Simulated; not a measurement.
# CH5B2FO: harmonic frequencies at the relaxed geometry from a Python script

At which frequencies does CH5B2FO vibrate? Aim: harmonic frequencies at the relaxed geometry, for CH5B2FO, run from a script. SMILES: BCB(O)F.

Program: an electronic-structure code through its Python package. Level of theory: PBE/def2-SVP. These are calculated values, not measurements.

### Step 1. The system

Bond lengths: B1–C2 1.527 Å, C2–B3 1.562 Å, B3–O4 1.465 Å, B3–F5 1.471 Å, B1–H6 1.185 Å, B1–H7 1.226 Å, C2–H8 1.133 Å, C2–H9 1.090 Å, O4–H10 1.027 Å. Angles: B1–C2–B3 109.1°, B1–C2–H8 111.2°, B1–C2–H9 108.6°, B3–C2–H8 107.4°, B3–C2–H9 108.1°, H8–C2–H9 112.3°, C2–B1–H6 125.1°, C2–B1–H7 119.9°, H6–B1–H7 114.9°, C2–B3–O4 124.4°, C2–B3–F5 120.1°, O4–B3–F5 115.2°, B3–O4–H10 104.5°.

The script holds or builds the structure itself.

### Step 2. The script

ch5b2fo.py

```python
"""Vibrations of CH5B2FO."""

import itertools

import dft as az
from ase import Atoms
from ase.data import atomic_numbers, covalent_radii
import numpy as np

atoms = Atoms(["B", "C", "B", "O", "F", "H", "H", "H", "H", "H"], positions=[
    (-1.3212, 0.3224, -0.3351),
    (-0.0511, -0.4261, -0.7346),
    (1.0888, -0.0751, 0.2735),
    (1.0897, -0.4594, 1.6872),
    (2.3259, 0.5624, -0.2043),
    (-1.8966, 0.1894, 0.692),
    (-1.8205, 1.1346, -1.106),
    (0.3011, -0.1157, -1.7657),
    (-0.2435, -1.4973, -0.6691),
    (0.6105, 0.3136, 2.165),
])
mol = az.Crystal.molecule_from_ase(atoms)

calc = (
    mol.calculation()
    .basis(gaussian="def2-SVP")
    .functional("pbe")
)
symbols = [site.symbol for site in mol.cartesian_sites]
start = np.array([site.position_ang for site in mol.cartesian_sites], dtype=float)
report = calc.relax(force_tolerance=0.003, max_steps=100).run(threads=1).report
end = np.array(report["positions_ang"])

# pairs closer than 1.2 times the sum of covalent radii, before or after
radius = [covalent_radii[atomic_numbers[s]] for s in symbols]
span = lambda where, i, j: np.linalg.norm(where[i] - where[j])
bonded = [(i, j) for i, j in itertools.combinations(range(len(symbols)), 2) if min(span(start, i, j), span(end, i, j)) < 1.2 * (radius[i] + radius[j])]
print("pair        before    after (A)")
for i, j in bonded:
    print(f"{symbols[i]}{i}-{symbols[j]}{j}".ljust(10), f"{span(start, i, j):8.4f} {span(end, i, j):8.4f}")
for first, second in list(itertools.combinations(bonded, 2)):
    shared = set(first) & set(second)
    if shared and symbols[(j := shared.pop())] != "H":
        i, k = sorted((set(first) | set(second)) - {j})
        u, v = end[i] - end[j], end[k] - end[j]
        angle = np.degrees(np.arccos(np.clip(u @ v / np.linalg.norm(u) / np.linalg.norm(v), -1, 1)))
        print(f"final angle {symbols[i]}{i}-{symbols[j]}{j}-{symbols[k]}{k}: {angle:.2f} deg")

# same settings at the minimum
minimum = az.Crystal.molecule()
for symbol, place in zip(symbols, end):
    minimum = minimum.atom(symbol, place.tolist())
vibrating = minimum.calculation()
vibrating = vibrating.basis(gaussian="def2-SVP").functional("pbe")
vibrating = vibrating.phonons(temperatures=(200, 600, 100))
vib = vibrating.run(threads=1).report["vibrations"]
sums = vib["harmonic_sums"]
modes = [m["omega_inv_cm"] for m in sums["modes_at_gamma"] if m["rigid_motion"] == "no"]
for number, w in enumerate(modes, start=1):
    print(f"mode {number:2d} {w:9.1f} 1/cm {w / 8065.544 * 1000:8.2f} meV")
print("imaginary modes:", sum(w < 0 for w in modes), " zero-point energy:", round(sums["zero_point_energy_ev"], 4), "eV")
print("T (K)   F_vib (eV)   S_vib (meV/K)   C_vib (meV/K)")
for row in zip(sums["temperatures_k"], sums["vibrational_free_energy_ev"], vib["entropy_ev_per_k"], vib["heat_capacity_ev_per_k"]):
    print(f"{row[0]:6.1f} {row[1]:11.4f} {1000 * row[2]:13.4f} {1000 * row[3]:15.4f}")
```

### Step 3. The input behind the calls

The package turns the script's settings into the engine's input (first run):

```yaml
crystal:
  periodic: [false, false, false]
  atoms:
    - { symbol: B, position_ang: [-1.3212, 0.3224, -0.3351] }
    - { symbol: C, position_ang: [-0.0511, -0.4261, -0.7346] }
    - { symbol: B, position_ang: [1.0888, -0.0751, 0.2735] }
    - { symbol: O, position_ang: [1.0897, -0.4594, 1.6872] }
    - { symbol: F, position_ang: [2.3259, 0.5624, -0.2043] }
    - { symbol: H, position_ang: [-1.8966, 0.1894, 0.692] }
    - { symbol: H, position_ang: [-1.8205, 1.1346, -1.106] }
    - { symbol: H, position_ang: [0.3011, -0.1157, -1.7657] }
    - { symbol: H, position_ang: [-0.2435, -1.4973, -0.6691] }
    - { symbol: H, position_ang: [0.6105, 0.3136, 2.165] }
basis:
  gaussian:
    orbitals: def2-SVP
hamiltonian:
  xc: pbe
relax:
  f_tol: 0.003
  max_steps: 100
```

### Step 4. Launch

Started as:

```sh
$ python ch5b2fo.py
```

The log of the run:

```text
pair        before    after (A)
B0-C1        1.5274   1.5494
B0-H5        1.1848   1.2221
B0-H6        1.2261   1.2174
C1-B2        1.5617   1.5979
C1-H7        1.1329   1.1061
C1-H8        1.0903   1.1114
B2-O3        1.4650   1.3610
B2-F4        1.4714   1.3401
O3-H9        1.0274   0.9733
final angle C1-B0-H5: 120.13 deg
final angle C1-B0-H6: 121.73 deg
final angle B0-C1-B2: 102.88 deg
final angle B0-C1-H7: 115.36 deg
final angle B0-C1-H8: 112.11 deg
final angle H5-B0-H6: 118.01 deg
final angle B2-C1-H7: 108.46 deg
final angle B2-C1-H8: 105.75 deg
final angle C1-B2-O3: 124.33 deg
final angle C1-B2-F4: 119.82 deg
final angle H7-C1-H8: 111.40 deg
final angle O3-B2-F4: 115.84 deg
final angle B2-O3-H9: 112.55 deg
mode  1      43.0 1/cm     5.33 meV
mode  2     133.4 1/cm    16.54 meV
mode  3     236.6 1/cm    29.33 meV
mode  4     357.2 1/cm    44.29 meV
mode  5     459.5 1/cm    56.97 meV
mode  6     549.6 1/cm    68.14 meV
mode  7     579.0 1/cm    71.79 meV
mode  8     666.7 1/cm    82.66 meV
mode  9     741.5 1/cm    91.94 meV
mode 10     883.1 1/cm   109.49 meV
mode 11     905.8 1/cm   112.30 meV
mode 12     969.5 1/cm   120.20 meV
mode 13    1020.3 1/cm   126.50 meV
mode 14    1030.0 1/cm   127.70 meV
mode 15    1058.8 1/cm   131.27 meV
mode 16    1204.8 1/cm   149.37 meV
mode 17    1269.7 1/cm   157.43 meV
mode 18    1377.5 1/cm   170.79 meV
mode 19    1424.8 1/cm   176.65 meV
mode 20    2491.4 1/cm   308.90 meV
mode 21    2584.2 1/cm   320.40 meV
mode 22    2990.7 1/cm   370.80 meV
mode 23    3087.0 1/cm   382.74 meV
mode 24    3757.2 1/cm   465.83 meV
imaginary modes: 0  zero-point energy: 1.8487 eV
T (K)   F_vib (eV)   S_vib (meV/K)   C_vib (meV/K)
 200.0      1.8111        0.3964          0.4275
 300.0      1.7605        0.6167          0.6755
 400.0      1.6876        0.8424          0.8972
 500.0      1.5923        1.0625          1.0745
 600.0      1.4755        1.2712          1.2138
```

It took 2.5 min on 1 thread of Arm Neoverse V2, shared host; peak memory 0.22 GiB.

### Step 5. What changed from run to run

The engine's inputs for the other runs:

Run 2, against run 1:

```diff
@@ -4,10 +4,10 @@
-    - { symbol: B, position_ang: [-1.3212, 0.3224, -0.3351] }
-    - { symbol: C, position_ang: [-0.0511, -0.4261, -0.7346] }
-    - { symbol: B, position_ang: [1.0888, -0.0751, 0.2735] }
-    - { symbol: O, position_ang: [1.0897, -0.4594, 1.6872] }
-    - { symbol: F, position_ang: [2.3259, 0.5624, -0.2043] }
-    - { symbol: H, position_ang: [-1.8966, 0.1894, 0.692] }
-    - { symbol: H, position_ang: [-1.8205, 1.1346, -1.106] }
-    - { symbol: H, position_ang: [0.3011, -0.1157, -1.7657] }
-    - { symbol: H, position_ang: [-0.2435, -1.4973, -0.6691] }
-    - { symbol: H, position_ang: [0.6105, 0.3136, 2.165] }
+    - { symbol: B, position_ang: [-1.254998468696759, 0.4101625446305088, -0.3261804027276307] }
+    - { symbol: C, position_ang: [-0.0462104485348907, -0.48584408512380184, -0.6958387530875945] }
+    - { symbol: B, position_ang: [1.120610323125319, 0.08942174765272139, 0.23201902821023773] }
+    - { symbol: O, position_ang: [1.1239273271134438, 0.022343998012234835, 1.5913218598794485] }
+    - { symbol: F, position_ang: [2.174775184937392, 0.7011230835227602, -0.3251947927724245] }
+    - { symbol: H, position_ang: [-1.9087405927474648, 0.1743525782418815, 0.6790196263282046] }
+    - { symbol: H, position_ang: [-1.5373814000422517, 1.4028060067987618, -0.9719362287711075] }
+    - { symbol: H, position_ang: [0.28298500724539216, -0.425910825516769, -1.7501250472543746] }
+    - { symbol: H, position_ang: [-0.19366698306456973, -1.540042034604043, -0.37634678302066377] }
+    - { symbol: H, position_ang: [0.3218000506643883, -0.3996130136142545, 1.9461614932159046] }
@@ -19,3 +19,5 @@
-relax:
-  f_tol: 0.003
-  max_steps: 100
+phonons:
+  temperatures:
+    t_min: 200.0
+    t_max: 600.0
+    t_step: 100.0
```

Lines on the test bed's own set-up are left out of the output.

A comment line of the script is reworded here; the code is as run.

### Step 6. What each run gave

One row for each of the 2 runs:

| run | kind of run | energy from run 1 (eV) | SCF cycles in all | CPU time (s) |
| --- | --- | --- | --- | --- |
| 1 | relaxation | 0.0000 | 179 | 64 |
| 2 | phonons | 0.0000 | 377 | 85 |

### Step 7. How the relaxation of run 1 went

The steps of the relaxation:

```
step  E - E(step 1) (eV)  largest force component (eV/Å)
   1              0.0000                          3.0852
   2             -0.3794                          1.8389
   3             -0.5508                          1.2207
   4             -0.7127                          0.7604
   5             -0.9004                          0.8179
   6             -1.0124                          0.2936
   7             -1.0251                          0.0698
   8             -1.0284                          0.1461
   9             -1.0332                          0.0515
  10             -1.0358                          0.1031
  11             -1.0357                          0.2195
  12             -1.0378                          0.0422
  13             -1.0380                          0.0757
  14             -1.0395                          0.0510
  15             -1.0399                          0.0552
  16             -1.0402                          0.0298
  17             -1.0403                          0.0190
  18             -1.0404                          0.0143
  19             -1.0404                          0.0109
  20             -1.0404                          0.0075
  21             -1.0404                          0.0029
```

Step 1 is the start. Step 11 was tried and not accepted.

Before: Bond lengths: B1–C2 1.527 Å, C2–B3 1.562 Å, B3–O4 1.465 Å, B3–F5 1.471 Å, B1–H6 1.185 Å, B1–H7 1.226 Å, C2–H8 1.133 Å, C2–H9 1.090 Å, O4–H10 1.027 Å. Angles: B1–C2–B3 109.1°, B1–C2–H8 111.2°, B1–C2–H9 108.6°, B3–C2–H8 107.4°, B3–C2–H9 108.1°, H8–C2–H9 112.3°, C2–B1–H6 125.1°, C2–B1–H7 119.9°, H6–B1–H7 114.9°, C2–B3–O4 124.4°, C2–B3–F5 120.1°, O4–B3–F5 115.2°, B3–O4–H10 104.5°.

After: Bond lengths: B1–C2 1.549 Å, C2–B3 1.598 Å, B3–O4 1.361 Å, B3–F5 1.340 Å, B1–H6 1.222 Å, B1–H7 1.217 Å, C2–H8 1.106 Å, C2–H9 1.111 Å, O4–H10 0.973 Å. Angles: B1–C2–B3 102.9°, B1–C2–H8 115.4°, B1–C2–H9 112.1°, B3–C2–H8 108.5°, B3–C2–H9 105.8°, H8–C2–H9 111.4°, C2–B1–H6 120.1°, C2–B1–H7 121.7°, H6–B1–H7 118.0°, C2–B3–O4 124.3°, C2–B3–F5 119.8°, O4–B3–F5 115.8°, B3–O4–H10 112.5°.

### Step 8. Vibrations

Frequencies (cm⁻¹; negative: imaginary): 43, 133, 237, 357, 459, 550, 579, 667, 742, 883, 906, 969, 1020, 1030, 1059, 1205, 1270, 1378, 1425, 2491, 2584, 2991, 3087, 3757.

### Step 9. Results

```
                             quantity        value
                        runs compared            2
     moves of the relaxation of run 1           19
               energy gained in run 1     1.040 eV
last largest force component of run 1  0.0029 eV/Å
                    highest frequency    3757 cm⁻¹
                      imaginary modes            0
                    zero-point energy     1.849 eV
```

What this shows: Run 1: The relaxation took 19 moves; the largest shift is 0.800 Å, of atom 10 (H). All frequencies are real, so the geometry is a minimum. The values are harmonic; measured fundamentals also hold anharmonic shifts, mostly downward for stretches. The frequencies are harmonic and unscaled, in a modest basis. The result belongs to the one conformer reached from this start, and soft torsions count as harmonic oscillators.
